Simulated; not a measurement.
# SbRh2: a trial structure relaxed, part 3 of 3

Aim: relax SbRh2 from this start, AlB2 type (P6/mmm, No. 191), and see where it ends.

DFT PBE, scalar-relativistic, plane waves, PAW. Earlier steps stand in the parts before.

## 5. Full relaxation

File input.yaml:

```yaml
crystal:
  lattice:
    - [4.3830155031, 0.0, 0.0]
    - [-2.1915077515, 3.7958027708, 0.0]
    - [0.0, 0.0, 3.1464524211]
  atoms:
    - { symbol: Sb, position: [0.0, 0.0, 0.0] }
    - { symbol: Rh, position: [0.3333333333, 0.6666666667, 0.5] }
    - { symbol: Rh, position: [0.6666666667, 0.3333333333, 0.5] }
basis:
  ecutwfc: 420
kpoints:
  mp_grid: { grid: [12, 12, 14] }
hamiltonian:
  xc: pbe
scf:
  occupations: { method: gaussian, width: 0.1 }
output:
  forces: true
  stress: true
  eigenvalues: true
relax:
  adjacent_minimum: "off"
  f_tol: 0.01
  max_steps: 80
  cell: { stress_tol: 0.05 }
```

Command:

```bash
$ dft run input.yaml --threads 1 --pin off --max-ram 2560MiB --backend cpu --events-out ev --progress --plain --runs-dir out
```

The log of the run:

```text
Warning: RAYON_NUM_THREADS=1 ignored (pool sized by the plan → 1); use --threads N
Engine: dft, x86_64-unknown-linux-gnu
Pseudopotentials: kind: paw
Pseudopotential: Sb, paw, valence charge 15, recommended cutoff 420 eV (normal), Sb.paw
Pseudopotential: Rh, paw, valence charge 17, recommended cutoff 420 eV (normal), Rh.paw
Functional definition: PBE
  parameter kappa = 0.804
  parameter beta = 0.06672455060314922
  exchange = pbe_x(kappa = kappa, mu = beta*pi^2/3)
  correlation = pbe_c(beta = beta)
Crystal: 3 atoms, lattice volume = 52.348 Å³
Basis set: ecut = 420 eV, 1013 PW (Γ), exchange–correlation on 60×60×48 points (8 copies of the dense FFT grid, shifted against one another)
Bands: 30, of which v1, the nominal top of the filled ones, is band 25 counted from 1 (24 counted from 0)
Symmetry: 24 space group operations
Space group: P6/mmm (ITA 191), of the structure as read, at distance tolerance 3.7e-5 Å
k-points: 152 of 2016
Non-local potential: Sb, projectors of the file, l = 0: 2, l = 1: 2, l = 2: 2, l = 3: 2
Non-local potential: Rh, projectors of the file, l = 0: 3, l = 1: 2, l = 2: 2, l = 3: 1
PAW form: soft (Blöchl's): semilocal exchange-correlation on the pseudo side does not see the compensation charge
PAW one-centre angular grid: Sb, 590 points (default); XC on 64 Gauss nodes
PAW one-centre angular grid: Rh, 590 points (default); XC on 64 Gauss nodes
Initial density: superposition of atomic densities (neutral atoms: chi_scale 0, normalization atom), corrected by the library's trained network
Initial wavefunctions: pseudopotential atomic-orbital guess
Functional: x = pbe(κ = 0.804, μ = 0.2195149727645171), c = pbe(β = 0.06672455060314922)
SCF iter   1: F=—  HF=-19289.791558 eV  |F-HF|=—  |Δ(HF+E_count)|=         —  Δρ=8.21e-3  dr2=1.15e-2  ethr=1.77e-3  ⟨swp⟩=5.8  Hψ=18032  notcnv=0
preconditioner: auto → Kerker (q_TF=auto, 2.698 Å⁻¹)  [metal: Δε(μ)=0.006 eV  Ē_g=6.990 eV  σ=0.100 eV  W_gap=0.03  n_scr=20 (ndim 8)  ℏωp=24.6 eV  f_vac=0.000  D(μ)=2.44/eV (n_scr^D=26)]
SCF iter   2: F=—  HF=-19289.792377 eV  |F-HF|=—  |Δ(HF+E_count)|=   8.19e-4  Δρ=4.21e-3  dr2=3.28e-3  ethr=2.35e-5  ⟨swp⟩=2.0  Hψ=6593  notcnv=0  defer=1
SCF iter   3: F=—  HF=-19289.792833 eV  |F-HF|=—  |Δ(HF+E_count)|=   4.56e-4  Δρ=5.26e-4  dr2=1.01e-4  ethr=6.69e-6  ⟨swp⟩=2.4  Hψ=6989  notcnv=0  defer=1
SCF iter   4: F=—  HF=-19289.792840 eV  |F-HF|=—  |Δ(HF+E_count)|=   6.65e-6  Δρ=1.16e-4  dr2=8.83e-6  ethr=2.06e-7  ⟨swp⟩=2.0  Hψ=6181  notcnv=0  defer=3
SCF iter   5: F=—  HF=-19289.792840 eV  |F-HF|=—  |Δ(HF+E_count)|=   1.22e-7  Δρ=3.82e-5  dr2=7.67e-7  ethr=1.80e-8  ⟨swp⟩=2.0  Hψ=6082  notcnv=0  defer=3
SCF iter   6: F=-19289.792839 eV  HF=-19289.792840 eV  |F-HF|=3.27e-8  |Δ(HF+E_count)|=   1.36e-7  Δρ=1.06e-5  dr2=7.25e-8  ethr=2.04e-10  ⟨swp⟩=7.4  Hψ=18916  notcnv=0
SCF 1 converged in 6 iterations: F = -19289.792839 eV  dr2 = 7.25e-8
relax step   1: F+E_penalty+E_count = -19289.79283949 eV  Δ(F+E_penalty+E_count) = +0.000e0 eV  max|allowed force component| = 2.776e-17 eV/Å  Δτ_max = 0.0000 Å  P = -0.506 GPa  Ω = 52.348 Å³  (6 SCF iters, dr2 threshold 1.00e-7 eV, accepted)
Crystal: 3 atoms, lattice volume = 51.630 Å³
Basis set: ecut = 420 eV, 989 PW (Γ), exchange–correlation on 60×60×48 points (8 copies of the dense FFT grid, shifted against one another)
Initial density: handed on by an earlier stage of this run
Initial wavefunctions: those handed on with the density
iter 1 solved again at ethr=3.08e-6 eV; its pass at ethr=3.10e-3 eV (dr2=1.51e-3 eV) is discarded
SCF iter   1: F=—  HF=-19289.793264 eV  |F-HF|=—  |Δ(HF+E_count)|=         —  Δρ=1.72e-3  dr2=1.48e-3  ethr=3.08e-6  ⟨swp⟩=2.0  Hψ=24281  notcnv=0
preconditioner: auto → Kerker (q_TF=auto, 2.705 Å⁻¹)  [metal: Δε(μ)=0.021 eV  Ē_g=14.950 eV  σ=0.100 eV  W_gap=0.12  n_scr=20 (ndim 8)  ℏωp=29.7 eV  f_vac=0.000  D(μ)=2.55/eV (n_scr^D=26)]
SCF iter   2: F=—  HF=-19289.793075 eV  |F-HF|=—  |Δ(HF+E_count)|=   1.89e-4  Δρ=8.44e-4  dr2=3.60e-4  ethr=3.01e-6  ⟨swp⟩=1.0  Hψ=4560  notcnv=0
SCF iter   3: F=—  HF=-19289.793019 eV  |F-HF|=—  |Δ(HF+E_count)|=   5.52e-5  Δρ=2.13e-4  dr2=2.91e-5  ethr=7.36e-7  ⟨swp⟩=2.0  Hψ=5425  notcnv=0
SCF iter   4: F=—  HF=-19289.793012 eV  |F-HF|=—  |Δ(HF+E_count)|=   7.38e-6  Δρ=5.54e-5  dr2=1.45e-6  ethr=5.95e-8  ⟨swp⟩=2.1  Hψ=5818  notcnv=0
iter 5 did not close the SCF: its close was put off for the readings that it lacked (scf_convergence_deferred on its scf_iter line)
SCF iter   5: F=-19289.793012 eV  HF=-19289.793012 eV  |F-HF|=6.54e-8  |Δ(HF+E_count)|=   1.56e-7  Δρ=1.75e-5  dr2=1.33e-7  ethr=2.97e-9  ⟨swp⟩=2.1  Hψ=6381  notcnv=0
SCF iter   6: F=-19289.793012 eV  HF=-19289.793012 eV  |F-HF|=3.57e-9  |Δ(HF+E_count)|=   2.53e-8  Δρ=4.84e-6  dr2=9.81e-9  ethr=2.72e-10  ⟨swp⟩=2.2  Hψ=15857  notcnv=0
the search or the solves at the SCF's close seem to have found levels that the self-consistency loop had missed (the run counts 1). By its estimate they hold under 1e-12 electrons; where the run keeps them, the occupations were computed again with them
SCF 2 converged in 6 iterations: F = -19289.793012 eV  dr2 = 9.81e-9
relax step   2: F+E_penalty+E_count = -19289.79301188 eV  Δ(F+E_penalty+E_count) = -1.724e-4 eV  max|allowed force component| = 9.252e-17 eV/Å  Δτ_max = 0.0000 Å  P = +1.024 GPa  Ω = 51.630 Å³  energy of the carried Pulay correction = +3.304e-4 eV  (6 SCF iters, dr2 threshold 3.00e-7 eV, rejected (line search))
Crystal: 3 atoms, lattice volume = 52.050 Å³
Basis set: ecut = 420 eV, 1001 PW (Γ), exchange–correlation on 60×60×48 points (8 copies of the dense FFT grid, shifted against one another)
iter 1 solved again at ethr=8.58e-7 eV; its pass at ethr=3.10e-3 eV (dr2=4.21e-4 eV) is discarded
SCF iter   1: F=—  HF=-19289.794308 eV  |F-HF|=—  |Δ(HF+E_count)|=         —  Δρ=9.16e-4  dr2=4.43e-4  ethr=8.58e-7  ⟨swp⟩=2.7  Hψ=24228  notcnv=0
preconditioner: auto → Kerker (q_TF=auto, 2.701 Å⁻¹)  [metal: Δε(μ)=0.012 eV  Ē_g=14.905 eV  σ=0.100 eV  W_gap=0.07  n_scr=20 (ndim 8)  ℏωp=29.6 eV  f_vac=0.000  D(μ)=2.56/eV (n_scr^D=26)]
SCF iter   2: F=—  HF=-19289.794252 eV  |F-HF|=—  |Δ(HF+E_count)|=   5.59e-5  Δρ=4.48e-4  dr2=1.09e-4  ethr=8.58e-7  ⟨swp⟩=1.0  Hψ=4560  notcnv=0
SCF iter   3: F=—  HF=-19289.794236 eV  |F-HF|=—  |Δ(HF+E_count)|=   1.60e-5  Δρ=1.09e-4  dr2=7.05e-6  ethr=2.22e-7  ⟨swp⟩=2.3  Hψ=5849  notcnv=0
SCF iter   4: F=—  HF=-19289.794232 eV  |F-HF|=—  |Δ(HF+E_count)|=   4.08e-6  Δρ=2.56e-5  dr2=3.70e-7  ethr=1.44e-8  ⟨swp⟩=2.3  Hψ=5977  notcnv=0
SCF iter   5: F=—  HF=-19289.794230 eV  |F-HF|=—  |Δ(HF+E_count)|=   2.18e-6  Δρ=6.79e-6  dr2=2.01e-8  ethr=7.54e-10  ⟨swp⟩=2.0  Hψ=6217  notcnv=0
SCF iter   6: F=—  HF=-19289.794230 eV  |F-HF|=—  |Δ(HF+E_count)|=   1.82e-9  Δρ=2.13e-6  dr2=2.96e-9  ethr=4.10e-11  ⟨swp⟩=2.0  Hψ=6251  notcnv=0
SCF iter   7: F=—  HF=-19289.794230 eV  |F-HF|=—  |Δ(HF+E_count)|=  1.96e-10  Δρ=4.59e-7  dr2=1.00e-10  ethr=6.03e-12  ⟨swp⟩=2.2  Hψ=5778  notcnv=0
SCF iter   8: F=-19289.794230 eV  HF=-19289.794230 eV  |F-HF|=3.64e-12  |Δ(HF+E_count)|=  7.28e-12  Δρ=1.30e-7  dr2=6.45e-12  ethr=1.00e-12  ⟨swp⟩=6.0  Hψ=19082  notcnv=0
SCF 3 converged in 8 iterations: F = -19289.794230 eV  dr2 = 6.45e-12
relax step   3: F+E_penalty+E_count = -19289.79422991 eV  Δ(F+E_penalty+E_count) = -1.390e-3 eV  max|allowed force component| = 4.472e-17 eV/Å  Δτ_max = 0.0000 Å  P = +0.043 GPa  Ω = 52.050 Å³  energy of the carried Pulay correction = +1.296e-4 eV  (8 SCF iters, accepted)
Crystal: 3 atoms, lattice volume = 52.035 Å³
iter 1 solved again at ethr=1.83e-8 eV; its pass at ethr=3.10e-3 eV (dr2=8.98e-6 eV) is discarded
SCF iter   1: F=—  HF=-19289.794264 eV  |F-HF|=—  |Δ(HF+E_count)|=         —  Δρ=1.07e-4  dr2=4.17e-6  ethr=1.83e-8  ⟨swp⟩=3.0  Hψ=22897  notcnv=0
preconditioner: auto → Kerker (q_TF=auto, 2.701 Å⁻¹)  [metal: Δε(μ)=0.014 eV  Ē_g=14.905 eV  σ=0.100 eV  W_gap=0.08  n_scr=20 (ndim 8)  ℏωp=29.6 eV  f_vac=0.000  D(μ)=2.57/eV (n_scr^D=26)]
SCF iter   2: F=—  HF=-19289.794261 eV  |F-HF|=—  |Δ(HF+E_count)|=   3.03e-6  Δρ=5.83e-5  dr2=1.34e-6  ethr=8.50e-9  ⟨swp⟩=1.0  Hψ=4560  notcnv=0
SCF iter   3: F=—  HF=-19289.794261 eV  |F-HF|=—  |Δ(HF+E_count)|=   1.20e-7  Δρ=1.24e-5  dr2=1.16e-7  ethr=2.74e-9  ⟨swp⟩=2.1  Hψ=6430  notcnv=0
iter 4 did not close the SCF: its close was put off for the readings that it lacked (scf_convergence_deferred on its scf_iter line)
SCF iter   4: F=-19289.794261 eV  HF=-19289.794261 eV  |F-HF|=1.95e-9  |Δ(HF+E_count)|=   2.72e-8  Δρ=3.48e-6  dr2=5.38e-9  ethr=2.38e-10  ⟨swp⟩=2.2  Hψ=6052  notcnv=0
iter 5 did not close the SCF: its close was put off for the readings that it lacked (scf_convergence_deferred on its scf_iter line)
SCF iter   5: F=-19289.794261 eV  HF=-19289.794261 eV  |F-HF|=9.09e-11  |Δ(HF+E_count)|=  6.08e-10  Δρ=8.91e-7  dr2=2.52e-10  ethr=1.10e-11  ⟨swp⟩=2.0  Hψ=6232  notcnv=0
SCF iter   6: F=-19289.794261 eV  HF=-19289.794261 eV  |F-HF|=1.46e-11  |Δ(HF+E_count)|=  1.82e-11  Δρ=2.50e-7  dr2=3.68e-11  ethr=1.00e-12  ⟨swp⟩=1.6  Hψ=12481  notcnv=0
SCF 4 converged in 6 iterations: F = -19289.794261 eV  dr2 = 3.68e-11
relax step   4: F+E_penalty+E_count = -19289.79426062 eV  Δ(F+E_penalty+E_count) = -3.071e-5 eV  max|allowed force component| = 6.476e-17 eV/Å  Δτ_max = 0.0000 Å  P = +0.033 GPa  Ω = 52.035 Å³  energy of the carried Pulay correction = +1.327e-4 eV  (6 SCF iters, dr2 threshold 2.90e-8 eV, accepted)
Initial wavefunctions: pseudopotential atomic-orbital guess (no wavefunctions were taken with the density)
iter 1 solved again at ethr=7.71e-8 eV; its pass at ethr=3.10e-3 eV (dr2=3.78e-5 eV) is discarded
SCF iter   1: F=—  HF=-19289.794123 eV  |F-HF|=—  |Δ(HF+E_count)|=         —  Δρ=1.43e-5  dr2=1.20e-8  ethr=7.71e-8  ⟨swp⟩=3.3  Hψ=28993  notcnv=0
SCF iter   2: F=—  HF=-19289.794122 eV  |F-HF|=—  |Δ(HF+E_count)|=   5.70e-7  Δρ=7.76e-6  dr2=4.06e-9  ethr=2.44e-11  ⟨swp⟩=2.9  Hψ=9358  notcnv=0
SCF iter   3: F=—  HF=-19289.794122 eV  |F-HF|=—  |Δ(HF+E_count)|=   7.55e-9  Δρ=1.25e-6  dr2=2.93e-10  ethr=8.29e-12  ⟨swp⟩=2.0  Hψ=7363  notcnv=0
SCF iter   4: F=—  HF=-19289.794122 eV  |F-HF|=—  |Δ(HF+E_count)|=  1.16e-10  Δρ=5.21e-7  dr2=9.54e-11  ethr=1.00e-12  ⟨swp⟩=3.0  Hψ=8162  notcnv=0
iter 5 did not close the SCF: its close was put off for the readings that it lacked (scf_convergence_deferred on its scf_iter line)
SCF iter   5: F=-19289.794122 eV  HF=-19289.794122 eV  |F-HF|=3.64e-12  |Δ(HF+E_count)|=  1.46e-11  Δρ=7.22e-8  dr2=2.14e-12  ethr=1.00e-12  ⟨swp⟩=1.0  Hψ=4560  notcnv=0
SCF iter   6: F=-19289.794122 eV  HF=-19289.794122 eV  |F-HF|=7.28e-12  |Δ(HF+E_count)|=    0.00e0  Δρ=2.39e-8  dr2=3.28e-13  ethr=1.00e-12  ⟨swp⟩=4.0  Hψ=18636  notcnv=0
SCF 5 converged in 6 iterations: F = -19289.794122 eV  dr2 = 3.28e-13
relax step   5: F+E_penalty+E_count = -19289.79412204 eV  Δ(F+E_penalty+E_count) = +1.386e-4 eV  max|allowed force component| = 4.626e-17 eV/Å  Δτ_max = 0.0000 Å  P = +0.034 GPa  Ω = 52.035 Å³  stress off target by 4.53e-2 GPa  SCF on the basis re-selected at this cell (its energy is not comparable with the rows above)  (6 SCF iters)
basis re-selected at this cell: Δ(F+E_penalty+E_count) = +1.386e-4 eV, ΔP = +0.000 GPa vs the last step (what re-selecting the basis moved, of the pressure what is left beyond the Pulay correction that the steps carried, after the strain that the cell walked since its last selection, with what the two solves' SCF thresholds leave and, on support functions, any second-order correction that the steps lacked; it is no measure of the basis error at this ecutwfc). This SCF's stress stands 4.53e-2 GPa from its target on what of the cell is left free (relax.cell.stress_tol is 5.00e-2 GPa) and its largest allowed force component is 4.63e-17 eV/Å (relax.f_tol is 1.00e-2 eV/Å): within both
SCF converged after 6 iterations
Free energy (F): -19289.794122 eV
Harris-Foulkes:  -19289.794122 eV  (|F-HF|=7.28e-12)
Internal energy: -19289.781257 eV  (E = F + TS)
E sigma→0 (E₀):  -19289.787690 eV
Entropy (-TS):   -0.012865 eV (-4.288 meV/atom)
Fermi energy:    17.943871 eV
--- Per-component energies (eV) ---
  E_band       = -360.011224
  E_kinetic    = 1358.594696
  E_local      = -4901.033606  (includes V_loc(G=0)·N_el)
  E_nonlocal   = 1078.647316
  E_hartree    = 1900.601371
  E_xc         = -582.231910
  E_vxc        = -653.399203  (∫ρ·V_xc dr)
  E_paw        = -11753.803413  (= ΣΔE_a)
  E_vpaw       = -1044.024995  (= ΣTr[D̂ρ^β])
  E_aug_tail   = 0.001808  (compensation charges beyond the density's cutoff)
  E_ewald      = -6390.557518
  E_smearing   = -0.012865  (= −TS)
  E_closure    = 0.000000  (closes the sum)
  Σ components = -19289.794122   (vs F -19289.794122, Δ=0.00e0)
--- Forces (eV/Å), atoms counted from 1 ---
  atom   1  Sb    -0.00000000    -0.00000000     0.00000000
  atom   2  Rh     0.00000000    -0.00000000     0.00000000
  atom   3  Rh    -0.00000000     0.00000000     0.00000000
  max |Σ_I F_I| component: 2.31e-17 eV/Å
--- Stress (GPa, compression-positive) ---
        0.045279      -0.000000      -0.000000
        0.000000       0.045279      -0.000000
       -0.000000      -0.000000       0.010918
  P = ⅓ Tr σ = 0.0338 GPa (0.338 kbar)
--- Band table (eV; the first three rows and the last of 152) ---
  k-point 0: bands = ["-60.3372", "-60.2156", "-28.5978", "-28.5978", "-28.1284", "-28.1284", "-27.9238", "-27.8143", "-11.5954", "-11.4641", "-11.4641", "-11.4254", "-11.4254", "5.8345", "13.1966", "13.1966", "13.9997", "15.1710", "15.1710", "15.7725", "15.7725", "15.8883", "17.4229", "17.4229", "18.4466", "20.6268", "20.6268", "21.1027", "22.0433", "22.0433"]
  k-point 1: bands = ["-60.3369", "-60.2154", "-28.5973", "-28.5973", "-28.1282", "-28.1282", "-27.9280", "-27.8180", "-11.5876", "-11.4666", "-11.4666", "-11.4253", "-11.4253", "5.9172", "13.2465", "13.2465", "14.0154", "15.1536", "15.1536", "15.7080", "15.7080", "15.9889", "17.3422", "17.3422", "18.4351", "20.6267", "20.6704", "20.6704", "22.2103", "22.2103"]
  k-point 2: bands = ["-60.3362", "-60.2148", "-28.5962", "-28.5962", "-28.1274", "-28.1274", "-27.9398", "-27.8281", "-11.5658", "-11.4735", "-11.4735", "-11.4251", "-11.4251", "6.1641", "13.3931", "13.3931", "14.0082", "15.0779", "15.0779", "15.5707", "15.5707", "16.2820", "17.1197", "17.1197", "18.3162", "19.7782", "20.7838", "20.7838", "22.6749", "22.6749"]
  k-point 151: bands = ["-60.2718", "-60.2718", "-28.6458", "-28.3575", "-28.3575", "-28.0640", "-27.9477", "-27.9477", "-11.5143", "-11.5143", "-11.4358", "-11.4194", "-11.4194", "9.0539", "11.5589", "13.3954", "13.3954", "14.5901", "14.5901", "15.5503", "16.1400", "17.1819", "17.1819", "17.3118", "18.5995", "19.2907", "19.2907", "20.0983", "20.0983", "25.4655"]
--- Relaxed structure (4 steps of the walk, 3 accepted, 1 SCFs on fresh bases) ---
  F+E_penalty+E_count = -19289.79412204 eV   max|allowed force component| = 4.626e-17 eV/Å   (the final SCF, on the basis selected at the relaxed cell)
  cell:  # Å, volume = 52.0350 Å³
    - [4.386741136919263, -2.8892070295462704e-11, 0.0]
    - [-2.1933705684346103, 3.7990292644127592, 0.0]
    - [0.0, 0.0, 3.122345538779249]
  atoms:
    - { symbol: Sb, position: [1.3964125353597018e-35, -5.637601028233365e-36, 0.0] }
    - { symbol: Rh, position: [0.3333333333333333, 0.6666666666666667, 0.5] }
    - { symbol: Rh, position: [0.6666666666666667, 0.33333333333333337, 0.5] }
```

Run time: 30 s. Hardware: 1 thread of Intel Xeon 6975P-C (Granite Rapids), shared host; peak memory 0.52 GiB.

Step by step:

```
step  E - E(step 1) (eV/cell)  largest force component (eV/Å)  pressure (GPa)  volume (Å³)
   1                   0.0000                          0.0000           -0.51        52.35
   2                  -0.0002                          0.0000            1.02        51.63
   3                  -0.0014                          0.0000            0.04        52.05
   4                  -0.0014                          0.0000            0.03        52.04
   5                  -0.0013                          0.0000            0.03        52.04
```

Step 1 is the start. Step 5 repeats the geometry before it on a plane-wave basis chosen anew for that cell, so its energy need not be comparable with the rows above. Step 2 was tried and not accepted.

|  | before | after | change |
| --- | --- | --- | --- |
| a (Å) | 4.383 | 4.387 | +0.1 % |
| b (Å) | 4.383 | 4.387 | +0.1 % |
| c (Å) | 3.146 | 3.122 | -0.8 % |
| volume (Å³/atom) | 17.45 | 17.35 | -0.6 % |
| shortest distance (Å) | 2.531 | 2.533 | +0.1 % |
| space group (0.01 Å) | P6/mmm | P6/mmm | same |

The run keeps the 24 symmetry operations of the start, so it could not have lowered the symmetry.

## 6. Changing settings: dispersion d3bjatm, lower_state_search off, mixing.algorithm broyden, mixing.beta 0.7

File input.yaml:

```yaml
crystal:
  lattice:
    - [4.3867411369, 0.0, 0.0]
    - [-2.1933705684, 3.7990292644, 0.0]
    - [0.0, 0.0, 3.1223455388]
  atoms:
    - { symbol: Sb, position: [0.0, 0.0, 0.0] }
    - { symbol: Rh, position: [0.3333333333, 0.6666666667, 0.5] }
    - { symbol: Rh, position: [0.6666666667, 0.3333333333, 0.5] }
basis:
  ecutwfc: 420
kpoints:
  mp_grid: { grid: [12, 12, 14] }
hamiltonian:
  xc: pbe
  dispersion: d3bjatm
scf:
  occupations: { method: gaussian, width: 0.1 }
  lower_state_search: "off"
  mixing: { algorithm: broyden, beta: 0.7 }
output:
  forces: true
  eigenvalues: true
  stress: true
```

Command:

```bash
$ dft run input.yaml --threads 1 --pin off --max-ram 2560MiB --backend cpu --events-out ev --progress --plain --runs-dir out
```

The log of the run, cut to the lines that bear on the results:

```text
Warning: RAYON_NUM_THREADS=1 ignored (pool sized by the plan → 1); use --threads N
[...]
[... 4 set-up lines as earlier in the session ...]
[...]
Crystal: 3 atoms, lattice volume = 52.035 Å³
[...]
Fermi energy:    17.943891 eV
[...]
--- Forces (eV/Å), atoms counted from 1 ---
  atom   1  Sb     0.00000000     0.00000000     0.00000000
  atom   2  Rh    -0.00000000    -0.00000000     0.00000000
  atom   3  Rh     0.00000000     0.00000000    -0.00000000
[...]
--- Stress (GPa, compression-positive) ---
       -4.749321       0.000000       0.000000
        0.000000      -4.749321      -0.000000
        0.000000      -0.000000      -4.642109
  P = ⅓ Tr σ = -4.7136 GPa (-47.136 kbar)
--- Band table (eV; the first three rows and the last of 152) ---
[...]
```

Run time: 5.2 s. Hardware: 1 thread of Intel Xeon 6975P-C (Granite Rapids), shared host; peak memory 0.5 GiB.

| run | ending | energy change | pressure (GPa) | gap (eV) | force (eV/Å) | cycles | time |
| --- | --- | --- | --- | --- | --- | --- | --- |
| step 5 | converged | 0 | 0.0 | 0.00 | 0.00 | - | 30 s |
| variant | converged | -548.3 meV/atom (offset of the dispersion model) | -4.7 | 0.00 | 0.00 | 7 | 5.2 s |


## 7. Results

What follows sums up all 3 parts. Changes of volume or cell count from the first structure of part 1.

Formation energies count from the elements, computed with the same settings in runs not shown here.

```
                          quantity                                                                       value
                              cell  a = 4.387 Å, b = 4.387 Å, c = 3.122 Å, α = 90.00°, β = 90.00°, γ = 120.00°
                       space group                                                            P6/mmm (No. 191)
                            volume                                                               17.35 Å³/atom
                   gap on the mesh                                                                none (metal)
formation energy from the elements                                                              +0.159 eV/atom
```

The space group stayed P6/mmm, and from the first guess the volume went from 15.40 to 17.35 Å³/atom. The formation energy of +0.16 eV/atom is positive, so the elements lie lower than this structure; another structure of the compound can lie lower. Spin-orbit coupling is left out for Sb.
